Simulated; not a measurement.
# BaPt3O6: further runs on a relaxed guess

Aim: for this structure of BaPt3O6, get its elastic tensor and repeat the electronic structure at other levels of theory.

Method: DFT PBE, scalar-relativistic, plane waves, PAW, unless a step names another level.

1 further run of the same task is left out (set aside as unsound or not needed).

## (1) The starting structure

The structure is trigonal, space group R-3m (No. 166). The conventional cell has a = 7.748 Å, b = 7.748 Å, c = 7.508 Å, α = 90.00°, β = 90.00°, γ = 120.00°. Around Ba (site symmetry -3m) lie 6 O at 2.67 Å. Around Pt (site symmetry 2/m) lie 6 O at 2.09 to 2.18 Å. Around O (site symmetry m) lie 3 Pt at 2.09 to 2.18 Å and 1 Ba at 2.67 Å.

Structure file:

```cif
data_structure
_symmetry_space_group_name_H-M 'P 1'
_symmetry_Int_Tables_number 1
_cell_length_a 5.1256
_cell_length_b 5.1256
_cell_length_c 5.1256
_cell_angle_alpha 98.187
_cell_angle_beta 98.187
_cell_angle_gamma 98.187
_cell_volume 130.10
loop_
_atom_site_label
_atom_site_type_symbol
_atom_site_fract_x
_atom_site_fract_y
_atom_site_fract_z
_atom_site_occupancy
Ba1 Ba 0.00000 0.00000 0.00000 1
Pt1 Pt 0.50000 0.50000 0.00000 1
Pt2 Pt 0.00000 0.50000 0.50000 1
Pt3 Pt 0.50000 0.00000 0.50000 1
O1 O 0.24536 0.65326 0.24536 1
O2 O 0.24536 0.24536 0.65326 1
O3 O 0.65326 0.24536 0.24536 1
O4 O 0.75464 0.34674 0.75464 1
O5 O 0.34674 0.75464 0.75464 1
O6 O 0.75464 0.75464 0.34674 1
```

It is the end of an earlier relaxation with the same method, from a generated guess; it needn't be the stable form of this composition. At a tolerance of 0.05 Å it has space group R-3m (No. 166); it has 13.01 Å³/atom, an uncorrected energy of -0.81 eV/atom over the elements and, on its mesh, gap none (metal).

## (2) Strained cells: the elastic tensor

Input file input.yaml:

```yaml
crystal:
  lattice:
    - [3.8798450135, 2.2400295629, 2.4927686395]
    - [-3.8798450135, 2.2400295629, 2.4927686395]
    - [0.0, -4.4800591259, 2.4927686395]
  atoms:
    - { symbol: Ba, position: [0.0, 0.0, 0.0] }
    - { symbol: Pt, position: [0.5, 0.5, 0.0] }
    - { symbol: Pt, position: [0.0, 0.5, 0.5] }
    - { symbol: Pt, position: [0.5, 0.0, 0.5] }
    - { symbol: O, position: [0.2442760801, 0.652438199, 0.2442760801] }
    - { symbol: O, position: [0.2442760801, 0.2442760801, 0.652438199] }
    - { symbol: O, position: [0.652438199, 0.2442760801, 0.2442760801] }
    - { symbol: O, position: [0.7557239199, 0.347561801, 0.7557239199] }
    - { symbol: O, position: [0.347561801, 0.7557239199, 0.7557239199] }
    - { symbol: O, position: [0.7557239199, 0.7557239199, 0.347561801] }
basis:
  ecutwfc: 420
kpoints:
  mp_grid: { grid: [6, 6, 6] }
hamiltonian:
  xc: pbe
scf:
  occupations: { method: fermi_dirac, width: 0.15 }
output:
  forces: true
  stress: true
  eigenvalues: true
elastic:
  mode: relaxed_ion
  amplitude: 0.005
  stencil: two_point
```

Launch:

```
> dft run input.yaml --threads 1 --pin off --max-ram 2560MiB --backend cpu --events-out ev --progress --plain --runs-dir out
```

The log of the run:

```text
Warning: RAYON_NUM_THREADS=1 ignored (pool sized by the plan → 1); use --threads N
band count auto-derived: 64 (N_el = 100.0; filled up to band 50; 60 by the electrons, moments and atoms)
Engine: dft, aarch64-unknown-linux-gnu
Pseudopotentials: kind: paw
Pseudopotential: Ba, paw, valence charge 10, recommended cutoff 420 eV (normal), Ba.paw
Pseudopotential: Pt, paw, valence charge 18, recommended cutoff 420 eV (normal), Pt.paw
Pseudopotential: O, paw, valence charge 6, recommended cutoff 420 eV (normal), O.paw
Functional definition: PBE
  parameter kappa = 0.804
  parameter beta = 0.06672455060314922
  exchange = pbe_x(kappa = kappa, mu = beta*pi^2/3)
  correlation = pbe_c(beta = beta)
Crystal: 10 atoms, lattice volume = 129.987 Å³
Basis set: ecut = 420 eV, 2559 PW (Γ), exchange–correlation on 72×72×72 points (8 copies of the dense FFT grid, shifted against one another)
Bands: 64, of which v1, the nominal top of the filled ones, is band 50 counted from 1 (49 counted from 0)
Symmetry: 12 space group operations
Space group: R-3m (ITA 166), of the structure as read, at distance tolerance 5.1e-5 Å
k-points: 32 of 216
Non-local potential: Ba, projectors of the file, l = 0: 3, l = 1: 2, l = 2: 2, l = 3: 2
Non-local potential: Pt, projectors of the file, l = 0: 3, l = 1: 2, l = 2: 2, l = 3: 1
Non-local potential: O, projectors of the file, l = 0: 2, l = 1: 2, l = 2: 1
PAW form: soft (Blöchl's): semilocal exchange-correlation on the pseudo side does not see the compensation charge
PAW one-centre angular grid: Ba, 194 points (default); XC on 64 Gauss nodes
PAW one-centre angular grid: Pt, 590 points (default); XC on 64 Gauss nodes
PAW one-centre angular grid: O, 110 points (default); XC on 64 Gauss nodes
Initial density: superposition of atomic densities (neutral atoms: chi_scale 0, normalization atom), corrected by the library's trained network
Initial wavefunctions: pseudopotential atomic-orbital guess
Functional: x = pbe(κ = 0.804, μ = 0.2195149727645171), c = pbe(β = 0.06672455060314922)
SCF iter   1: F=—  HF=-46916.660761 eV  |F-HF|=—  |Δ(HF+E_count)|=         —  Δρ=1.03e-2  dr2=4.63e-2  ethr=1.77e-3  ⟨swp⟩=6.8  Hψ=8299  notcnv=0  defer=33
preconditioner: auto → LDOS  [metal: Δε(μ)=0.004 eV  Ē_g=12.184 eV  σ=0.150 eV  W_gap=0.01  n_scr=32 (ndim 8)  ℏωp=28.4 eV  f_vac=0.015  D(μ)=3.75/eV (n_scr^D=24)  β→1.0]
SCF iter   2: F=—  HF=-46916.656310 eV  |F-HF|=—  |Δ(HF+E_count)|=   4.45e-3  Δρ=4.27e-3  dr2=1.46e-2  ethr=4.63e-5  ⟨swp⟩=2.5  Hψ=4053  notcnv=0  defer=41
SCF iter   3: F=—  HF=-46916.650916 eV  |F-HF|=—  |Δ(HF+E_count)|=   5.39e-3  Δρ=7.52e-4  dr2=3.50e-4  ethr=1.46e-5  ⟨swp⟩=2.0  Hψ=3478  notcnv=0  defer=41
SCF iter   4: F=—  HF=-46916.650858 eV  |F-HF|=—  |Δ(HF+E_count)|=   5.71e-5  Δρ=1.91e-4  dr2=6.47e-5  ethr=3.50e-7  ⟨swp⟩=2.0  Hψ=3607  notcnv=0  defer=41
SCF iter   5: F=—  HF=-46916.650847 eV  |F-HF|=—  |Δ(HF+E_count)|=   1.18e-5  Δρ=6.18e-5  dr2=3.26e-6  ethr=6.47e-8  ⟨swp⟩=2.0  Hψ=2939  notcnv=0  defer=41
SCF iter   6: F=—  HF=-46916.650845 eV  |F-HF|=—  |Δ(HF+E_count)|=   1.58e-6  Δρ=2.16e-5  dr2=5.29e-7  ethr=3.26e-9  ⟨swp⟩=2.0  Hψ=3593  notcnv=0  defer=41
SCF iter   7: F=—  HF=-46916.650845 eV  |F-HF|=—  |Δ(HF+E_count)|=   8.98e-8  Δρ=3.63e-6  dr2=1.03e-8  ethr=5.29e-10  ⟨swp⟩=2.0  Hψ=3144  notcnv=0  defer=41
SCF iter   8: F=—  HF=-46916.650845 eV  |F-HF|=—  |Δ(HF+E_count)|=   1.31e-9  Δρ=9.86e-7  dr2=6.67e-10  ethr=1.03e-11  ⟨swp⟩=2.0  Hψ=3645  notcnv=0  defer=41
SCF iter   9: F=—  HF=-46916.650845 eV  |F-HF|=—  |Δ(HF+E_count)|=  1.60e-10  Δρ=1.66e-7  dr2=1.54e-11  ethr=6.67e-13 (applied; sched 1.00e-12)  ⟨swp⟩=2.0  Hψ=3512  notcnv=0  defer=52
SCF iter  10: F=—  HF=-46916.650845 eV  |F-HF|=—  |Δ(HF+E_count)|=  4.37e-11  Δρ=2.86e-8  dr2=5.30e-13  ethr=1.54e-14 (applied; sched 1.00e-12)  ⟨swp⟩=2.0  Hψ=3616  notcnv=0  defer=60
SCF iter  11: F=-46916.650845 eV  HF=-46916.650845 eV  |F-HF|=1.46e-11  |Δ(HF+E_count)|=  1.46e-11  Δρ=5.68e-9  dr2=2.37e-14  ethr=1.00e-12  ⟨swp⟩=12.3  Hψ=9633  notcnv=0
SCF 1 converged in 11 iterations: F = -46916.650845 eV  dr2 = 2.37e-14
Crystal: 10 atoms, lattice volume = 129.337 Å³
Symmetry: 4 space group operations
k-points: 68 of 216
Initial density: handed on by an earlier stage of this run
Initial wavefunctions: pseudopotential atomic-orbital guess (no wavefunctions were taken with the density)
iter 1 solved again at ethr=1.57e-4 eV; its pass at ethr=3.10e-3 eV (dr2=1.57e-1 eV) is discarded
SCF iter   1: F=—  HF=-46916.705441 eV  |F-HF|=—  |Δ(HF+E_count)|=         —  Δρ=1.27e-2  dr2=1.66e-1  ethr=1.57e-4  ⟨swp⟩=2.1  Hψ=26287  notcnv=0
preconditioner: auto → LDOS  [metal: Δε(μ)=0.005 eV  Ē_g=12.211 eV  σ=0.150 eV  W_gap=0.01  n_scr=32 (ndim 8)  ℏωp=28.5 eV  f_vac=0.016  D(μ)=3.79/eV (n_scr^D=24)  β→1.0]
SCF iter   2: F=—  HF=-46916.668301 eV  |F-HF|=—  |Δ(HF+E_count)|=   3.71e-2  Δρ=8.68e-3  dr2=5.60e-2  ethr=1.57e-4  ⟨swp⟩=2.0  Hψ=8705  notcnv=0
SCF iter   3: F=—  HF=-46916.648205 eV  |F-HF|=—  |Δ(HF+E_count)|=   2.01e-2  Δρ=8.39e-4  dr2=6.07e-4  ethr=5.60e-5  ⟨swp⟩=2.0  Hψ=8085  notcnv=0
SCF iter   4: F=—  HF=-46916.648129 eV  |F-HF|=—  |Δ(HF+E_count)|=   7.62e-5  Δρ=3.47e-4  dr2=1.29e-4  ethr=6.07e-7  ⟨swp⟩=3.0  Hψ=8075  notcnv=0
SCF iter   5: F=—  HF=-46916.648108 eV  |F-HF|=—  |Δ(HF+E_count)|=   2.10e-5  Δρ=7.47e-5  dr2=3.15e-6  ethr=1.29e-7  ⟨swp⟩=2.0  Hψ=6295  notcnv=0
SCF iter   6: F=—  HF=-46916.648108 eV  |F-HF|=—  |Δ(HF+E_count)|=   5.23e-7  Δρ=1.57e-5  dr2=2.41e-7  ethr=3.15e-9  ⟨swp⟩=2.0  Hψ=7757  notcnv=0
SCF iter   7: F=—  HF=-46916.648108 eV  |F-HF|=—  |Δ(HF+E_count)|=   9.17e-9  Δρ=3.70e-6  dr2=8.70e-9  ethr=2.41e-10  ⟨swp⟩=2.0  Hψ=7548  notcnv=0
SCF iter   8: F=—  HF=-46916.648108 eV  |F-HF|=—  |Δ(HF+E_count)|=   2.65e-9  Δρ=8.69e-7  dr2=8.91e-10  ethr=8.70e-12  ⟨swp⟩=2.0  Hψ=7694  notcnv=0
SCF iter   9: F=—  HF=-46916.648108 eV  |F-HF|=—  |Δ(HF+E_count)|=  1.09e-10  Δρ=1.31e-7  dr2=1.99e-11  ethr=8.91e-13 (applied; sched 1.00e-12)  ⟨swp⟩=2.0  Hψ=6970  notcnv=0
SCF iter  10: F=—  HF=-46916.648108 eV  |F-HF|=—  |Δ(HF+E_count)|=  1.46e-11  Δρ=3.62e-8  dr2=1.52e-12  ethr=1.99e-14 (applied; sched 1.00e-12)  ⟨swp⟩=2.1  Hψ=7709  notcnv=0  defer=21
SCF iter  11: F=-46916.648108 eV  HF=-46916.648108 eV  |F-HF|=7.28e-12  |Δ(HF+E_count)|=  7.28e-12  Δρ=9.97e-9  dr2=8.58e-14  ethr=1.00e-12  ⟨swp⟩=4.0  Hψ=17559  notcnv=0
SCF 2 converged in 11 iterations: F = -46916.648108 eV  dr2 = 8.58e-14
relax step   1: F+E_penalty+E_count = -46916.64810771 eV  Δ(F+E_penalty+E_count) = +0.000e0 eV  max|allowed force component| = 2.808e-2 eV/Å  Δτ_max = 0.0000 Å  (11 SCF iters, accepted)
[... from here on, the SCF cycles and remarks between the steps are left out ...]
relax step   2: F+E_penalty+E_count = -46916.64833937 eV  Δ(F+E_penalty+E_count) = -2.317e-4 eV  max|allowed force component| = 7.448e-3 eV/Å  Δτ_max = 0.0047 Å  (9 SCF iters, accepted)
relax step   3: F+E_penalty+E_count = -46916.64835302 eV  Δ(F+E_penalty+E_count) = -1.365e-5 eV  max|allowed force component| = 2.761e-3 eV/Å  Δτ_max = 0.0006 Å  (8 SCF iters, accepted)
relax step   4: F+E_penalty+E_count = -46916.64835713 eV  Δ(F+E_penalty+E_count) = -4.115e-6 eV  max|allowed force component| = 5.288e-4 eV/Å  Δτ_max = 0.0006 Å  (8 SCF iters, accepted)
relax step   5: F+E_penalty+E_count = -46916.64835754 eV  Δ(F+E_penalty+E_count) = -4.016e-7 eV  max|allowed force component| = 7.045e-5 eV/Å  Δτ_max = 0.0004 Å  (8 SCF iters, accepted)
relax step   6: F+E_penalty+E_count = -46916.64835754 eV  Δ(F+E_penalty+E_count) = -5.813e-9 eV  max|allowed force component| = 6.037e-6 eV/Å  Δτ_max = 0.0001 Å  (7 SCF iters, accepted)
relax step   1: F+E_penalty+E_count = -46916.64824670 eV  Δ(F+E_penalty+E_count) = +0.000e0 eV  max|allowed force component| = 2.531e-2 eV/Å  Δτ_max = 0.0000 Å  (11 SCF iters, accepted)
relax step   2: F+E_penalty+E_count = -46916.64847201 eV  Δ(F+E_penalty+E_count) = -2.253e-4 eV  max|allowed force component| = 3.116e-3 eV/Å  Δτ_max = 0.0044 Å  (9 SCF iters, accepted)
relax step   3: F+E_penalty+E_count = -46916.64847001 eV  Δ(F+E_penalty+E_count) = +1.997e-6 eV  max|allowed force component| = 4.213e-3 eV/Å  Δτ_max = 0.0013 Å  (9 SCF iters, rejected (line search))
relax step   4: F+E_penalty+E_count = -46916.64847541 eV  Δ(F+E_penalty+E_count) = -3.397e-6 eV  max|allowed force component| = 2.079e-4 eV/Å  Δτ_max = 0.0006 Å  (8 SCF iters, accepted)
relax step   5: F+E_penalty+E_count = -46916.64847546 eV  Δ(F+E_penalty+E_count) = -5.808e-8 eV  max|allowed force component| = 8.427e-6 eV/Å  Δτ_max = 0.0001 Å  (7 SCF iters, accepted)
relax step   1: F+E_penalty+E_count = -46916.64899297 eV  Δ(F+E_penalty+E_count) = +0.000e0 eV  max|allowed force component| = 3.185e-2 eV/Å  Δτ_max = 0.0000 Å  (11 SCF iters, accepted)
relax step   2: F+E_penalty+E_count = -46916.64925289 eV  Δ(F+E_penalty+E_count) = -2.599e-4 eV  max|allowed force component| = 1.529e-2 eV/Å  Δτ_max = 0.0029 Å  (9 SCF iters, accepted)
relax step   3: F+E_penalty+E_count = -46916.64937085 eV  Δ(F+E_penalty+E_count) = -1.180e-4 eV  max|allowed force component| = 4.440e-3 eV/Å  Δτ_max = 0.0017 Å  (9 SCF iters, accepted)
relax step   4: F+E_penalty+E_count = -46916.64938354 eV  Δ(F+E_penalty+E_count) = -1.269e-5 eV  max|allowed force component| = 1.878e-5 eV/Å  Δτ_max = 0.0008 Å  (8 SCF iters, accepted)
relax step   1: F+E_penalty+E_count = -46916.64924060 eV  Δ(F+E_penalty+E_count) = +0.000e0 eV  max|allowed force component| = 2.856e-2 eV/Å  Δτ_max = 0.0000 Å  (11 SCF iters, accepted)
relax step   2: F+E_penalty+E_count = -46916.64957988 eV  Δ(F+E_penalty+E_count) = -3.393e-4 eV  max|allowed force component| = 2.027e-3 eV/Å  Δτ_max = 0.0037 Å  (9 SCF iters, accepted)
relax step   3: F+E_penalty+E_count = -46916.64958174 eV  Δ(F+E_penalty+E_count) = -1.853e-6 eV  max|allowed force component| = 2.523e-5 eV/Å  Δτ_max = 0.0003 Å  (8 SCF iters, accepted)
relax step   1: F+E_penalty+E_count = -46916.65034200 eV  Δ(F+E_penalty+E_count) = +0.000e0 eV  max|allowed force component| = 1.943e-2 eV/Å  Δτ_max = 0.0000 Å  (10 SCF iters, accepted)
relax step   2: F+E_penalty+E_count = -46916.65042130 eV  Δ(F+E_penalty+E_count) = -7.931e-5 eV  max|allowed force component| = 1.583e-2 eV/Å  Δτ_max = 0.0015 Å  (9 SCF iters, accepted)
relax step   3: F+E_penalty+E_count = -46916.65074990 eV  Δ(F+E_penalty+E_count) = -3.286e-4 eV  max|allowed force component| = 6.317e-3 eV/Å  Δτ_max = 0.0116 Å  (11 SCF iters, accepted)
relax step   4: F+E_penalty+E_count = -46916.65074238 eV  Δ(F+E_penalty+E_count) = +7.520e-6 eV  max|allowed force component| = 1.297e-2 eV/Å  Δτ_max = 0.0048 Å  (10 SCF iters, rejected (line search))
relax step   5: F+E_penalty+E_count = -46916.65076865 eV  Δ(F+E_penalty+E_count) = -1.875e-5 eV  max|allowed force component| = 1.408e-3 eV/Å  Δτ_max = 0.0024 Å  (10 SCF iters, accepted)
relax step   6: F+E_penalty+E_count = -46916.65077003 eV  Δ(F+E_penalty+E_count) = -1.381e-6 eV  max|allowed force component| = 9.575e-5 eV/Å  Δτ_max = 0.0008 Å  (9 SCF iters, accepted)
relax step   7: F+E_penalty+E_count = -46916.65077004 eV  Δ(F+E_penalty+E_count) = -1.255e-8 eV  max|allowed force component| = 4.359e-5 eV/Å  Δτ_max = 0.0001 Å  (7 SCF iters, accepted)
relax step   1: F+E_penalty+E_count = -46916.65034131 eV  Δ(F+E_penalty+E_count) = +0.000e0 eV  max|allowed force component| = 1.915e-2 eV/Å  Δτ_max = 0.0000 Å  (10 SCF iters, accepted)
relax step   2: F+E_penalty+E_count = -46916.64989307 eV  Δ(F+E_penalty+E_count) = +4.482e-4 eV  max|allowed force component| = 3.728e-2 eV/Å  Δτ_max = 0.0257 Å  (11 SCF iters, rejected (line search))
relax step   3: F+E_penalty+E_count = -46916.65067688 eV  Δ(F+E_penalty+E_count) = -3.356e-4 eV  max|allowed force component| = 7.504e-3 eV/Å  Δτ_max = 0.0110 Å  (11 SCF iters, accepted)
relax step   4: F+E_penalty+E_count = -46916.65069002 eV  Δ(F+E_penalty+E_count) = -1.314e-5 eV  max|allowed force component| = 9.050e-5 eV/Å  Δτ_max = 0.0007 Å  (9 SCF iters, accepted)
relax step   5: F+E_penalty+E_count = -46916.65069002 eV  Δ(F+E_penalty+E_count) = -2.976e-9 eV  max|allowed force component| = 2.812e-5 eV/Å  Δτ_max = 0.0000 Å  (6 SCF iters, accepted)
iter 1 solved again at ethr=1.00e-12 eV; its pass at ethr=3.10e-3 eV (dr2=2.69e-10 eV) is discarded
SCF iter   1: F=—  HF=-46916.650689 eV  |F-HF|=—  |Δ(HF+E_count)|=         —  Δρ=1.08e-6  dr2=2.74e-10  ethr=1.00e-12  ⟨swp⟩=2.0  Hψ=17665  notcnv=0
SCF iter   2: F=—  HF=-46916.650690 eV  |F-HF|=—  |Δ(HF+E_count)|=   1.50e-6  Δρ=1.09e-6  dr2=3.05e-10  ethr=2.74e-13 (applied; sched 1.00e-12)  ⟨swp⟩=3.0  Hψ=11396  notcnv=0
SCF iter   3: F=—  HF=-46916.650690 eV  |F-HF|=—  |Δ(HF+E_count)|=  2.55e-10  Δρ=5.44e-7  dr2=6.61e-11  ethr=3.05e-13 (applied; sched 1.00e-12)  ⟨swp⟩=2.0  Hψ=6817  notcnv=0
SCF iter   4: F=—  HF=-46916.650690 eV  |F-HF|=—  |Δ(HF+E_count)|=  5.82e-11  Δρ=4.03e-7  dr2=3.80e-11  ethr=6.61e-14 (applied; sched 1.00e-12)  ⟨swp⟩=1.0  Hψ=4352  notcnv=0
SCF iter   5: F=—  HF=-46916.650690 eV  |F-HF|=—  |Δ(HF+E_count)|=  2.18e-11  Δρ=2.88e-7  dr2=1.96e-11  ethr=3.80e-14 (applied; sched 1.00e-12)  ⟨swp⟩=1.1  Hψ=4364  notcnv=0
SCF iter   6: F=—  HF=-46916.650690 eV  |F-HF|=—  |Δ(HF+E_count)|=  7.28e-12  Δρ=2.54e-7  dr2=1.52e-11  ethr=1.96e-14 (applied; sched 1.00e-12)  ⟨swp⟩=1.6  Hψ=4420  notcnv=0
SCF iter   7: F=—  HF=-46916.650690 eV  |F-HF|=—  |Δ(HF+E_count)|=  3.64e-11  Δρ=1.19e-7  dr2=3.35e-12  ethr=1.52e-14 (applied; sched 1.00e-12)  ⟨swp⟩=2.5  Hψ=6752  notcnv=0
SCF iter   8: F=—  HF=-46916.650690 eV  |F-HF|=—  |Δ(HF+E_count)|=  7.28e-12  Δρ=8.34e-8  dr2=1.65e-12  ethr=3.35e-15 (applied; sched 1.00e-12)  ⟨swp⟩=1.2  Hψ=4370  notcnv=0
SCF iter   9: F=-46916.650690 eV  HF=-46916.650690 eV  |F-HF|=1.46e-11  |Δ(HF+E_count)|=    0.00e0  Δρ=1.20e-8  dr2=3.44e-14  ethr=1.00e-12  ⟨swp⟩=4.4  Hψ=17366  notcnv=0
SCF 37 converged in 9 iterations: F = -46916.650690 eV  dr2 = 3.44e-14
SCF converged after 11 iterations
Free energy (F): -46916.650845 eV
Harris-Foulkes:  -46916.650845 eV  (|F-HF|=1.46e-11)
Internal energy: -46916.377904 eV  (E = F + TS)
E sigma→0 (E₀):  -46916.514375 eV
Entropy (-TS):   -0.272941 eV (-27.294 meV/atom)
Fermi energy:    13.376611 eV
--- Per-component energies (eV) ---
  E_band       = -811.510879
  E_kinetic    = 3114.157581
  E_local      = -8928.770709  (includes V_loc(G=0)·N_el)
  E_nonlocal   = 946.777417
  E_hartree    = 3382.629790
  E_xc         = -1390.257019
  E_vxc        = -1601.328190  (∫ρ·V_xc dr)
  E_paw        = -34530.830867  (= ΣΔE_a)
  E_vpaw       = -1107.621190  (= ΣTr[D̂ρ^β])
  E_aug_tail   = 0.014639  (compensation charges beyond the density's cutoff)
  E_ewald      = -9510.098737
  E_smearing   = -0.272941  (= −TS)
  E_closure    = 0.000000  (closes the sum)
  Σ components = -46916.650845   (vs F -46916.650845, Δ=0.00e0)
--- Forces (eV/Å), atoms counted from 1 ---
  atom   1  Ba     0.00000000    -0.00000000     0.00000000
  atom   2  Pt     0.00000000     0.00000000     0.00000000
  atom   3  Pt     0.00000000    -0.00000000    -0.00000000
  atom   4  Pt    -0.00000000    -0.00000000     0.00000000
  atom   5  O     -0.00001225     0.00000707    -0.00002335
  atom   6  O      0.00000000    -0.00001415    -0.00002335
  atom   7  O      0.00001225     0.00000707    -0.00002335
  atom   8  O      0.00001225    -0.00000707     0.00002335
  atom   9  O     -0.00001225    -0.00000707     0.00002335
  atom  10  O      0.00000000     0.00001415     0.00002335
  max |Σ_I F_I| component: 9.26e-18 eV/Å
--- Stress (GPa, compression-positive) ---
        0.001535       0.000000      -0.000000
        0.000000       0.001535       0.000000
       -0.000000       0.000000      -0.007899
  P = ⅓ Tr σ = -0.0016 GPa (-0.016 kbar)
--- Band table (eV; the first three rows and the last of 32) ---
  k-point 0: bands = ["-86.1049", "-86.1039", "-86.1039", "-40.4294", "-40.4294", "-40.4119", "-40.3979", "-40.3953", "-40.3953", "-40.0691", "-40.0689", "-40.0689", "-13.0375", "-6.5367", "-5.4706", "-5.4706", "-5.3832", "-5.3832", "-4.6696", "1.5488", "1.7069", "1.7069", "4.8388", "4.8388", "5.8753", "6.2851", "6.4864", "6.4864", "6.6424", "7.3458", "8.5919", "8.5919", "9.3500", "9.3725", "9.3725", "9.5964", "9.5964", "9.6861", "10.1506", "10.1506", "10.5869", "10.5869", "10.8140", "10.9290", "10.9290", "11.0496", "11.0496", "11.3653", "12.4314", "12.8225", "12.8225", "14.8552", "15.1950", "15.1950", "15.7846", "15.9621", "19.2049", "19.2049", "20.0250", "20.4355", "20.4355", "20.4731", "20.9489", "20.9489"]
[... 3 lines left out ...]
--- Elastic constants: 3 strain directions × 2 members + reference (group order 12) ---
  dense FFT box of the reference and of every strained cell: 36×36×36
  strains applied: 11, 33, 23; error gains: componentwise 1.00 (the most a stress slope's error grows in a printed constant), spectral 1.41 (1 for all six strains in a standard setting)
  C = ∂σ_k/∂η_j (tension-positive GPa; Voigt order 11 22 33 23 13 12):
       245.245    155.185    132.362    -10.482      0.000      0.000
       155.185    245.245    132.362     10.482      0.000      0.000
       132.343    132.343    144.095      0.000      0.000      0.000
       -10.270     10.270      0.000     14.156      0.000      0.000
         0.000     -0.000      0.000      0.000     14.156    -10.270
         0.000     -0.000      0.000      0.000    -10.482     45.030
  reference stress σ⁰ (GPa):     -0.002     -0.002      0.008     -0.000      0.000     -0.000
  C* (energy form; C + prestress term) asymmetry max|C*_kj − C*_jk| = 2.124e-1 GPa — a small one proves nothing (zero by symmetry where the batch's group is 432, −43m or m−3m); a large one is finite-difference/SCF noise where every solve meets its electron count
  moduli (Voigt/Reuss/Hill, GPa): K = 163.82/142.36/153.09   G = 28.98/18.74/23.86   E = 68.05   ν = 0.426
  mechanically stable: yes (min eigenvalue of sym C = 10.99 GPa)
  strain η (Voigt 11):  stress-route row diagonal C_11 = 245.24 GPa, energy-path curvature d²(F+E_count+ΔE)/dδ²/Ω₀ = 245.38 GPa
         δ    σ_11 (GPa)             F (eV)   n_scf  n_hpsi   n_pw
    -5.000e-3      -1.2563      -46916.6483575      10   81248   2559   relax 6 steps, max|allowed force component| 6.04e-6 eV/Å
     5.000e-3       1.1961      -46916.6484755       9   80087   2574   relax 5 steps, max|allowed force component| 8.43e-6 eV/Å
  strain η (Voigt 33):  stress-route row diagonal C_33 = 144.10 GPa, energy-path curvature d²(F+E_count+ΔE)/dδ²/Ω₀ = 144.21 GPa
         δ    σ_33 (GPa)             F (eV)   n_scf  n_hpsi   n_pw
    -5.000e-3      -0.7224      -46916.6493835      10   38325   2541   relax 4 steps, max|allowed force component| 1.88e-5 eV/Å
     5.000e-3       0.7186      -46916.6495817      10   38476   2571   relax 3 steps, max|allowed force component| 2.52e-5 eV/Å
  strain η (Voigt 23):  stress-route row diagonal C_44 = 14.16 GPa, energy-path curvature d²(F+E_count+ΔE)/dδ²/Ω₀ = 14.91 GPa
         δ    σ_23 (GPa)             F (eV)   n_scf  n_hpsi   n_pw
    -5.000e-3      -0.0407      -46916.6507700      10   79107   2557   relax 7 steps, max|allowed force component| 4.36e-5 eV/Å
     5.000e-3       0.1009      -46916.6506900       9   79038   2559   relax 5 steps, max|allowed force component| 2.81e-5 eV/Å
```

It took 19 min on 1 thread of Arm Neoverse V1, shared host; peak memory 0.76 GiB.

Derived from the tensor and the density, 10.457 g/cm³, with v_l = √((B+4G/3)/ρ), v_t = √(G/ρ), v_m = [(2/v_t³+1/v_l³)/3]^(−1/3) and Θ = (ħ/k_B)·v_m·(6π²n/V)^(1/3):

| quantity | value |
| --- | --- |
| bulk modulus B | 153.1 GPa |
| shear modulus G | 23.9 GPa |
| B/G | 6.42 |
| universal anisotropy index | 2.88 |
| sound speeds v_l, v_t | 4205, 1511 m/s |
| Debye temperature Θ | 217 K |

Young's modulus by Cartesian direction:

```
direction  E (GPa)
(1, 0, 0)      101
(0, 1, 0)      101
(0, 0, 1)       57
(1, 1, 0)      101
(1, 0, 1)       40
(0, 1, 1)       49
(1, 1, 1)       37
```

(Continued in part 2 of 2.)
